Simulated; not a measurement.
# PBE/def2-SVP run of C2H4AlCl (SMILES C=[CH][AlH][Cl])

Aim: the electronic atomisation energy of C2H4AlCl at PBE/def2-SVP, from 5 runs. 

The results are computed with an electronic-structure code.

55 further runs of the same task are left out: 55 set aside as unsound or not needed. Runs told in other sessions of the task aren't counted.

**1. The molecule**

C2H4AlCl: 8 atoms, total charge 0, spin state singlet. SMILES: `C=[CH][AlH][Cl]`. Geometry: relaxed at PBE0-D4/def2-TZVP. This is one conformer, not always the lowest.

Bond lengths: C1–C2 1.335 Å, C2–Al3 1.929 Å, Al3–Cl4 2.104 Å, C1–H5 1.088 Å, C1–H6 1.088 Å, C2–H7 1.090 Å, Al3–H8 1.576 Å. Angles: C1–C2–Al3 121.5°, C2–Al3–Cl4 116.6°, C1–C2–H7 117.1°, Al3–C2–H7 121.4°, C2–C1–H5 121.8°, C2–C1–H6 122.6°, C2–Al3–H8 125.7°, Cl4–Al3–H8 117.6°, H5–C1–H6 115.6°.

**2. The energy at PBE/def2-SVP**

Input file run.yaml:

```yaml
crystal:
  periodic: [false, false, false]
  atoms:
    - {symbol: C, position_ang: [-0.360500, 1.303800, -0.310600]}
    - {symbol: C, position_ang: [0.455600, 0.478900, 0.350300]}
    - {symbol: Al, position_ang: [0.279600, -1.437300, 0.212700]}
    - {symbol: Cl, position_ang: [-1.264200, -2.156100, -1.022900]}
    - {symbol: H, position_ang: [-1.156200, 0.930300, -0.951000]}
    - {symbol: H, position_ang: [-0.276800, 2.387000, -0.246600]}
    - {symbol: H, position_ang: [1.226800, 0.936000, 0.970800]}
    - {symbol: H, position_ang: [1.187800, -2.499800, 0.941600]}
basis:
  gaussian: {orbitals: def2-SVP}
hamiltonian: {xc: {name: PBE}}
accuracy: high
output: {orbitals: {seedname: orbitals}}
```

Started as:

```sh
$ dft run run.yaml --threads 1 --pin off --max-ram 3480MiB --events-out events.jsonl --progress --plain --runs-dir runs
```

What it wrote:

```text
Warning: RAYON_NUM_THREADS=1 ignored (pool sized by the plan → 1); use --threads N
Functional definition: PBE
  name "PBE"
  parameter kappa = 0.804
  parameter beta = 0.06672455060314922
  exchange = pbe_x(kappa = kappa, mu = beta*pi^2/3)
  correlation = pbe_c(beta = beta)
1846 factors; integrals over basis functions are off by at most 6.7e-9 eV
mean field evaluation 1: about -21232.6371 eV, gradient 5.2e1 eV
mean field evaluation 2: about -21205.5800 eV, gradient 1.0e2 eV
mean field evaluation 4: about -21239.7623 eV, gradient 1.4e1 eV
mean field evaluation 8: about -21240.2748 eV, gradient 2.8e-1 eV
mean field evaluation 16: about -21240.2751 eV, gradient 1.9e-5 eV
mean field -21240.27510290 eV, -780.5657128561 hartree, gradient 1.5e-8 eV, S^2 0.000000; 0 other end points of the search recorded, 0 dependent functions left out
reference -21240.27510649 eV, -780.5657129878 hartree; 23, 23 occupied and 61, 61 virtual orbitals, 1846 factors
Total energy: -21240.27510649 eV, -780.5657129878 hartree
```

Wall time 9.6 s (1 thread of Arm Neoverse N1, shared host); peak memory 0.21 GiB.

**3. The Al atom**

Input file input.yaml:

```yaml
crystal:
  periodic: [false, false, false]
  atoms:
    - {symbol: Al, position_ang: [0.000000, 0.000000, 0.000000]}
basis:
  gaussian:
    orbitals: def2-SVP
accuracy: high
magnetization:
  spin_polarized: true
  initial_magnetization: 1
hamiltonian:
  xc: pbe
```

Started as:

```sh
$ dft run input.yaml --threads 1 --pin off --max-ram 3480MiB --events-out events.jsonl --progress --plain --runs-dir runs
```

What it wrote:

```text
Warning: RAYON_NUM_THREADS=1 ignored (pool sized by the plan → 1); use --threads N
[... 6 set-up lines as earlier in the session ...]
142 factors; integrals over basis functions are off by at most 1.6e-9 eV
mean field evaluation 1: about -6588.9720 eV, gradient 1.5e0 eV
mean field evaluation 2: about -6589.0073 eV, gradient 3.0e-1 eV
mean field evaluation 4: about -6589.0084 eV, gradient 1.2e-1 eV
mean field evaluation 8: about -6589.0086 eV, gradient 5.0e-5 eV
mean field evaluation 16: about -6589.0086 eV, gradient 4.8e-2 eV
mean field evaluation 32: about -6589.0085 eV, gradient 4.8e-2 eV
mean field -6589.00857199 eV, -242.1415988303 hartree, gradient 5.8e-9 eV, S^2 0.752707; 3 other end points of the search recorded, 0 dependent functions left out
reference -6589.00857387 eV, -242.1415988993 hartree; 7, 6 occupied and 11, 12 virtual orbitals, 142 factors
Total energy: -6589.00857387 eV, -242.1415988993 hartree
```

Wall time 1.7 s (1 thread of Arm Neoverse N1, shared host).

**4. The C atom at the same level**

Input file run.yaml:

```yaml
crystal:
  periodic: [false, false, false]
  atoms:
    - {symbol: C, position_ang: [0.000000, 0.000000, 0.000000]}
basis:
  gaussian:
    orbitals: def2-SVP
total_charge: 0
magnetization:
  spin_polarized: true
  initial_magnetization: 2
hamiltonian:
  xc: {name: PBE}
accuracy: high
```

Started as:

```sh
$ dft run run.yaml --threads 1 --pin off --max-ram 3480MiB --events-out events.jsonl --progress --plain --runs-dir runs
```

What it wrote:

```text
Warning: RAYON_NUM_THREADS=1 ignored (pool sized by the plan → 1); use --threads N
[... 6 set-up lines as earlier in the session ...]
95 factors; integrals over basis functions are off by at most 1.9e-9 eV
mean field evaluation 1: about -1027.1051 eV, gradient 4.8e0 eV
mean field evaluation 2: about -1027.2115 eV, gradient 2.6e0 eV
mean field evaluation 4: about -1027.2633 eV, gradient 2.7e-1 eV
mean field evaluation 8: about -1027.2635 eV, gradient 4.8e-5 eV
mean field evaluation 16: about -1027.2635 eV, gradient 5.3e-2 eV
mean field evaluation 32: about -1027.2635 eV, gradient 3.1e-8 eV
mean field -1027.26347279 eV, -37.7512363209 hartree, gradient 3.1e-8 eV, S^2 2.001906; 2 other end points of the search recorded, 0 dependent functions left out
reference -1027.26347433 eV, -37.7512363773 hartree; 4, 2 occupied and 10, 12 virtual orbitals, 95 factors
Total energy: -1027.26347433 eV, -37.7512363773 hartree
```

It took 0.72 s on 1 thread of Arm Neoverse N1, shared host.

**5. The Cl atom at the same level**

Input file job.yaml:

```yaml
crystal:
  periodic: [false, false, false]
  atoms:
    - {symbol: Cl, position_ang: [0.000000, 0.000000, 0.000000]}
basis:
  gaussian: {orbitals: def2-SVP}
total_charge: 0
magnetization: {spin_polarized: true, initial_magnetization: 1}
hamiltonian: {xc: {name: PBE}}
accuracy: high
```

Run the same way, it converges to -459.79702 Eh (log not shown).

**6. The H atom at the same level**

Input file job.yaml:

```yaml
crystal:
  periodic: [false, false, false]
  atoms:
    - {symbol: H, position_ang: [0.000000, 0.000000, 0.000000]}
basis:
  gaussian: {orbitals: def2-SVP}
magnetization: {spin_polarized: true, initial_magnetization: 1}
hamiltonian: {xc: pbe}
accuracy: high
```

Run the same way, it converges to -0.49863 Eh (log not shown).

**7. Results**

Level: PBE/def2-SVP.

```
                     quantity          value
       molecule: total energy  -780.56571 Eh
        molecule: HOMO energy       -6.88 eV
        molecule: LUMO energy       -2.40 eV
      molecule: HOMO–LUMO gap        4.48 eV
        Al atom: total energy  -242.14160 Eh
                Al atom: ⟨S²⟩          0.753
         C atom: total energy   -37.75124 Eh
                 C atom: ⟨S²⟩          2.002
        Cl atom: total energy  -459.79702 Eh
                Cl atom: ⟨S²⟩          0.752
         H atom: total energy    -0.49863 Eh
                 H atom: ⟨S²⟩          0.750
electronic atomisation energy      30.752 eV
```

In words: Taking the molecule apart into free atoms costs 30.75 eV (2967 kJ/mol), before zero-point energy and without spin-orbit coupling.
